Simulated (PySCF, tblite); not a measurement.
# C₁₀H₁₀Fe: changes of charge, part 2 of 2

tblite 0.8.0 and PySCF 2.14.0. Atoms count from 0.

## 10. Single point (C₁₀H₁₀Fe+ (doublet)): CAM-B3LYP-D3(BJ)/ma-def2-TZVP in acetonitrile

Geometry: PBE0-D3(BJ)/def2-SVP.

What the job is given:

```
{"job": {"kind": "sp", "xc": "CAM-B3LYP", "basis": "ma-def2-TZVP", "d3": "d3bj", "grid": 2, "solvent": "acetonitrile"}, "charge": 1, "multiplicity": 2}
Fe    -0.002085     0.003936    -0.000460
C      1.202683    -0.000421     1.761993
C      0.377742     1.153263     1.717496
C     -0.980490     0.724463     1.655781
C     -0.987033    -0.704961     1.658772
C      0.366789    -1.146090     1.722546
C      1.204666     0.002106    -1.761241
C      0.374618     1.152274    -1.719956
C     -0.981820     0.717790    -1.658545
C     -0.982312    -0.711674    -1.658558
C      0.373589    -1.147170    -1.720175
H      2.292828    -0.005696     1.774695
H      0.725042     2.186384     1.709415
H     -1.856501     1.371453     1.621180
H     -1.868898    -1.344053     1.625808
H      0.704226    -2.182512     1.717501
H      2.294825     0.001558    -1.772900
H      0.717398     2.186924    -1.713183
H     -1.860585     1.361140    -1.625961
H     -1.861540    -1.354379    -1.625515
H      0.715525    -2.182106    -1.712662
```

Standard output:

```text
final grid: 179056 points
cycle   1  E = -1650.6549368686  dE = -4.018e-04  |g| = 3.605e-02  |ddm| = 4.079e-01
cycle   2  E = -1650.6499016873  dE =  5.035e-03  |g| = 1.514e-01  |ddm| = 1.617e-01
cycle   3  E = -1650.6553296497  dE = -5.428e-03  |g| = 8.174e-03  |ddm| = 6.850e-02
cycle   4  E = -1650.6553580711  dE = -2.842e-05  |g| = 1.283e-03  |ddm| = 1.660e-02
cycle   5  E = -1650.6553587790  dE = -7.079e-07  |g| = 3.101e-04  |ddm| = 1.181e-02
cycle   6  E = -1650.6553588140  dE = -3.502e-08  |g| = 1.322e-04  |ddm| = 2.011e-03
cycle   7  E = -1650.6553588208  dE = -6.729e-09  |g| = 2.375e-05  |ddm| = 2.544e-04
converged SCF energy = -1650.6553588208
```

Wall time 37 s (4 threads of Intel Xeon 6975P-C, shared host); peak memory 4.6 GiB.

## 11. Single point (C₁₀H₁₀Fe): CAM-B3LYP-D3(BJ)/ma-def2-TZVP in dichloromethane

Geometry: PBE0-D3(BJ)/def2-SVP.

What the job is given:

```
{"job": {"kind": "sp", "xc": "CAM-B3LYP", "basis": "ma-def2-TZVP", "d3": "d3bj", "grid": 2, "solvent": "dichloromethane"}, "charge": 0, "multiplicity": 1}
Fe     0.000321     0.001711     0.000374
C      1.211434    -0.000304     1.638148
C      0.376095     1.155187     1.635854
C     -0.980919     0.717968     1.634323
C     -0.984428    -0.707779     1.635260
C      0.370408    -1.151654     1.637345
C      1.212814     0.001082    -1.637397
C      0.374985     1.154611    -1.636754
C     -0.980939     0.714428    -1.636074
C     -0.981281    -0.711200    -1.635850
C      0.374426    -1.152037    -1.636375
H      2.300191    -0.003008     1.619510
H      0.715138     2.189793     1.615236
H     -1.860150     1.359983     1.611914
H     -1.866789    -1.345515     1.613711
H      0.704361    -2.187940     1.618152
H      2.301558     0.000811    -1.617774
H      0.711723     2.189982    -1.616711
H     -1.861608     1.354517    -1.614996
H     -1.862252    -1.350867    -1.614579
H      0.710647    -2.187569    -1.616088
```

Standard output:

```text
final grid: 179056 points
cycle   1  E = -1650.8211705746  dE = -4.321e-04  |g| = 1.899e-02  |ddm| = 8.080e-01
cycle   2  E = -1650.8209557446  dE =  2.148e-04  |g| = 5.013e-02  |ddm| = 1.712e-01
cycle   3  E = -1650.8212115569  dE = -2.558e-04  |g| = 1.946e-02  |ddm| = 2.766e-02
cycle   4  E = -1650.8212588978  dE = -4.734e-05  |g| = 1.205e-03  |ddm| = 2.977e-02
cycle   5  E = -1650.8212593243  dE = -4.264e-07  |g| = 9.326e-04  |ddm| = 2.107e-02
cycle   6  E = -1650.8212594910  dE = -1.667e-07  |g| = 2.793e-04  |ddm| = 7.794e-03
cycle   7  E = -1650.8212595016  dE = -1.062e-08  |g| = 2.244e-05  |ddm| = 6.560e-04
cycle   8  E = -1650.8212595018  dE = -1.373e-10  |g| = 6.069e-06  |ddm| = 1.241e-04
converged SCF energy = -1650.8212595018
```

Wall time 27 s (4 threads of Intel Xeon 6975P-C, shared host); peak memory 4.5 GiB.

## 12. Single point (C10H10Fe+ (doublet)): CAM-B3LYP-D3(BJ)/ma-def2-TZVP in dichloromethane

Geometry: PBE0-D3(BJ)/def2-SVP.

What the job is given:

```
{"job": {"kind": "sp", "xc": "CAM-B3LYP", "basis": "ma-def2-TZVP", "d3": "d3bj", "grid": 2, "solvent": "dichloromethane"}, "charge": 1, "multiplicity": 2}
Fe    -0.002085     0.003936    -0.000460
C      1.202683    -0.000421     1.761993
C      0.377742     1.153263     1.717496
C     -0.980490     0.724463     1.655781
C     -0.987033    -0.704961     1.658772
C      0.366789    -1.146090     1.722546
C      1.204666     0.002106    -1.761241
C      0.374618     1.152274    -1.719956
C     -0.981820     0.717790    -1.658545
C     -0.982312    -0.711674    -1.658558
C      0.373589    -1.147170    -1.720175
H      2.292828    -0.005696     1.774695
H      0.725042     2.186384     1.709415
H     -1.856501     1.371453     1.621180
H     -1.868898    -1.344053     1.625808
H      0.704226    -2.182512     1.717501
H      2.294825     0.001558    -1.772900
H      0.717398     2.186924    -1.713183
H     -1.860585     1.361140    -1.625961
H     -1.861540    -1.354379    -1.625515
H      0.715525    -2.182106    -1.712662
```

Standard output:

```text
final grid: 179056 points
cycle   1  E = -1650.6482374646  dE = -2.694e-04  |g| = 3.171e-02  |ddm| = 3.505e-01
cycle   2  E = -1650.6443188751  dE =  3.919e-03  |g| = 1.332e-01  |ddm| = 1.327e-01
cycle   3  E = -1650.6485411320  dE = -4.222e-03  |g| = 7.328e-03  |ddm| = 6.091e-02
cycle   4  E = -1650.6485643145  dE = -2.318e-05  |g| = 1.056e-03  |ddm| = 1.336e-02
cycle   5  E = -1650.6485647596  dE = -4.451e-07  |g| = 2.676e-04  |ddm| = 8.689e-03
cycle   6  E = -1650.6485647839  dE = -2.432e-08  |g| = 9.227e-05  |ddm| = 1.580e-03
cycle   7  E = -1650.6485647874  dE = -3.481e-09  |g| = 1.931e-05  |ddm| = 1.631e-04
converged SCF energy = -1650.6485647874
```

Run time: 36 s. Hardware: 4 threads of Intel Xeon 6975P-C, shared host; peak memory 4.6 GiB.

## 13. Single point (C₁₀H₁₀Fe): CAM-B3LYP-D3(BJ)/ma-def2-TZVP in N,N-dimethylformamide

Geometry: PBE0-D3(BJ)/def2-SVP.

What the job is given:

```
{"job": {"kind": "sp", "xc": "CAM-B3LYP", "basis": "ma-def2-TZVP", "d3": "d3bj", "grid": 2, "solvent": "N,N-dimethylformamide"}, "charge": 0, "multiplicity": 1}
Fe     0.000321     0.001711     0.000374
C      1.211434    -0.000304     1.638148
C      0.376095     1.155187     1.635854
C     -0.980919     0.717968     1.634323
C     -0.984428    -0.707779     1.635260
C      0.370408    -1.151654     1.637345
C      1.212814     0.001082    -1.637397
C      0.374985     1.154611    -1.636754
C     -0.980939     0.714428    -1.636074
C     -0.981281    -0.711200    -1.635850
C      0.374426    -1.152037    -1.636375
H      2.300191    -0.003008     1.619510
H      0.715138     2.189793     1.615236
H     -1.860150     1.359983     1.611914
H     -1.866789    -1.345515     1.613711
H      0.704361    -2.187940     1.618152
H      2.301558     0.000811    -1.617774
H      0.711723     2.189982    -1.616711
H     -1.861608     1.354517    -1.614996
H     -1.862252    -1.350867    -1.614579
H      0.710647    -2.187569    -1.616088
```

Standard output:

```text
final grid: 179056 points
cycle   1  E = -1650.8221311312  dE = -6.002e-04  |g| = 2.144e-02  |ddm| = 9.357e-01
cycle   2  E = -1650.8218842382  dE =  2.469e-04  |g| = 5.488e-02  |ddm| = 2.163e-01
cycle   3  E = -1650.8221841343  dE = -2.999e-04  |g| = 2.257e-02  |ddm| = 3.078e-02
cycle   4  E = -1650.8222474961  dE = -6.336e-05  |g| = 1.541e-03  |ddm| = 3.482e-02
cycle   5  E = -1650.8222482231  dE = -7.269e-07  |g| = 1.129e-03  |ddm| = 2.842e-02
cycle   6  E = -1650.8222484669  dE = -2.438e-07  |g| = 3.239e-04  |ddm| = 9.735e-03
cycle   7  E = -1650.8222484812  dE = -1.433e-08  |g| = 2.669e-05  |ddm| = 8.115e-04
cycle   8  E = -1650.8222484814  dE = -2.451e-10  |g| = 5.449e-06  |ddm| = 1.357e-04
converged SCF energy = -1650.8222484814
```

Run time: 25 s. Hardware: 4 threads of Intel Xeon 6975P-C, shared host; peak memory 4.5 GiB.

## 14. Single point (C₁₀H₁₀Fe+ (doublet)): CAM-B3LYP-D3(BJ)/ma-def2-TZVP in N,N-dimethylformamide

Geometry: PBE0-D3(BJ)/def2-SVP.

What the job is given:

```
{"job": {"kind": "sp", "xc": "CAM-B3LYP", "basis": "ma-def2-TZVP", "d3": "d3bj", "grid": 2, "solvent": "N,N-dimethylformamide"}, "charge": 1, "multiplicity": 2}
Fe    -0.002085     0.003936    -0.000460
C      1.202683    -0.000421     1.761993
C      0.377742     1.153263     1.717496
C     -0.980490     0.724463     1.655781
C     -0.987033    -0.704961     1.658772
C      0.366789    -1.146090     1.722546
C      1.204666     0.002106    -1.761241
C      0.374618     1.152274    -1.719956
C     -0.981820     0.717790    -1.658545
C     -0.982312    -0.711674    -1.658558
C      0.373589    -1.147170    -1.720175
H      2.292828    -0.005696     1.774695
H      0.725042     2.186384     1.709415
H     -1.856501     1.371453     1.621180
H     -1.868898    -1.344053     1.625808
H      0.704226    -2.182512     1.717501
H      2.294825     0.001558    -1.772900
H      0.717398     2.186924    -1.713183
H     -1.860585     1.361140    -1.625961
H     -1.861540    -1.354379    -1.625515
H      0.715525    -2.182106    -1.712662
```

Standard output:

```text
final grid: 179056 points
cycle   1  E = -1650.6550292050  dE = -4.040e-04  |g| = 3.612e-02  |ddm| = 4.087e-01
cycle   2  E = -1650.6499772293  dE =  5.052e-03  |g| = 1.516e-01  |ddm| = 1.622e-01
cycle   3  E = -1650.6554233484  dE = -5.446e-03  |g| = 8.186e-03  |ddm| = 6.861e-02
cycle   4  E = -1650.6554518447  dE = -2.850e-05  |g| = 1.287e-03  |ddm| = 1.665e-02
cycle   5  E = -1650.6554525575  dE = -7.128e-07  |g| = 3.107e-04  |ddm| = 1.186e-02
cycle   6  E = -1650.6554525927  dE = -3.522e-08  |g| = 1.328e-04  |ddm| = 2.018e-03
cycle   7  E = -1650.6554525995  dE = -6.805e-09  |g| = 2.382e-05  |ddm| = 2.559e-04
converged SCF energy = -1650.6554525995
```

Run time: 38 s. Hardware: 4 threads of Intel Xeon 6975P-C, shared host; peak memory 4.6 GiB.

## 15. Changes of charge: CAM-B3LYP-D3(BJ)/ma-def2-TZVP

This step combines the energies above: geometries from PBE0-D3(BJ)/def2-SVP, zero-point and thermal terms from GFN2-xTB.

What the job is given:

```
{"job": {"kind": "rx", "dirs": [1], "deep": 6, "no_vertical": 1, "level": {"xc": "CAM-B3LYP", "basis": "ma-def2-TZVP", "d3": "d3bj", "solvents": ["acetonitrile", "dichloromethane", "N,N-dimethylformamide"]}}, "charge": 0, "multiplicity": 1}
Fe     0.000321     0.001711     0.000374
C      1.211434    -0.000304     1.638148
C      0.376095     1.155187     1.635854
C     -0.980919     0.717968     1.634323
C     -0.984428    -0.707779     1.635260
C      0.370408    -1.151654     1.637345
C      1.212814     0.001082    -1.637397
C      0.374985     1.154611    -1.636754
C     -0.980939     0.714428    -1.636074
C     -0.981281    -0.711200    -1.635850
C      0.374426    -1.152037    -1.636375
H      2.300191    -0.003008     1.619510
H      0.715138     2.189793     1.615236
H     -1.860150     1.359983     1.611914
H     -1.866789    -1.345515     1.613711
H      0.704361    -2.187940     1.618152
H      2.301558     0.000811    -1.617774
H      0.711723     2.189982    -1.616711
H     -1.861608     1.354517    -1.614996
H     -1.862252    -1.350867    -1.614579
H      0.710647    -2.187569    -1.616088
```

Output (the driver's rows laid out field by field):

```text
ionisation and electron attachment, CAM-B3LYP-D3(BJ)/ma-def2-TZVP // PBE0-D3(BJ)/def2-SVP

row 1
  change                  oxidation
  charge                  1
  multiplicity            2
  formula                 C10H10Fe
  kept                    yes
  pieces                  1
  point_group             C2v
  adiabatic_electronic_ev 6.4471
  adiabatic_ev            6.4296
  free_energy_ev          6.3479
  s2                      0.783
  bonds_moved             0 1 2.037 2.135; 0 6 2.038 2.135; 0 5 2.036 2.104; 0 10 2.037 2.103
  spin_on                 0 Fe 1.21
  charge_moved            0 Fe 0.27
  vertical_back_ev        6.4034
  relaxation_parent_ev    0.0437
  solution                solvent acetonitrile, absolute_potential_v 4.4417, solvation_parent_kj -17.07, solvation_ion_kj -200.99; solvent dichloromethane, absolute_potential_v 4.6001, solvation_parent_kj -14.51, solvation_ion_kj -183.15; solvent N,N-dimethylformamide, absolute_potential_v 4.4396, solvation_parent_kj -17.1, solvation_ion_kj -201.23
```

It took 12 min on 4 threads of Intel Xeon 6975P-C, shared host; peak memory 4.6 GiB.

## 16. Outcome

What follows sums up all 2 parts.

| quantity | value |
| --- | --- |
| strongest single infrared mode (GFN2-xTB) | 3119 cm⁻¹, 133 km/mol |
| zero-point energy (GFN2-xTB) | 100.5 kcal/mol |

**Reading.** No mode is imaginary among the 57: a minimum at this level. Unscaled tight-binding wavenumbers are off by several per cent, some by more. Its intensities can rank the bands wrongly.
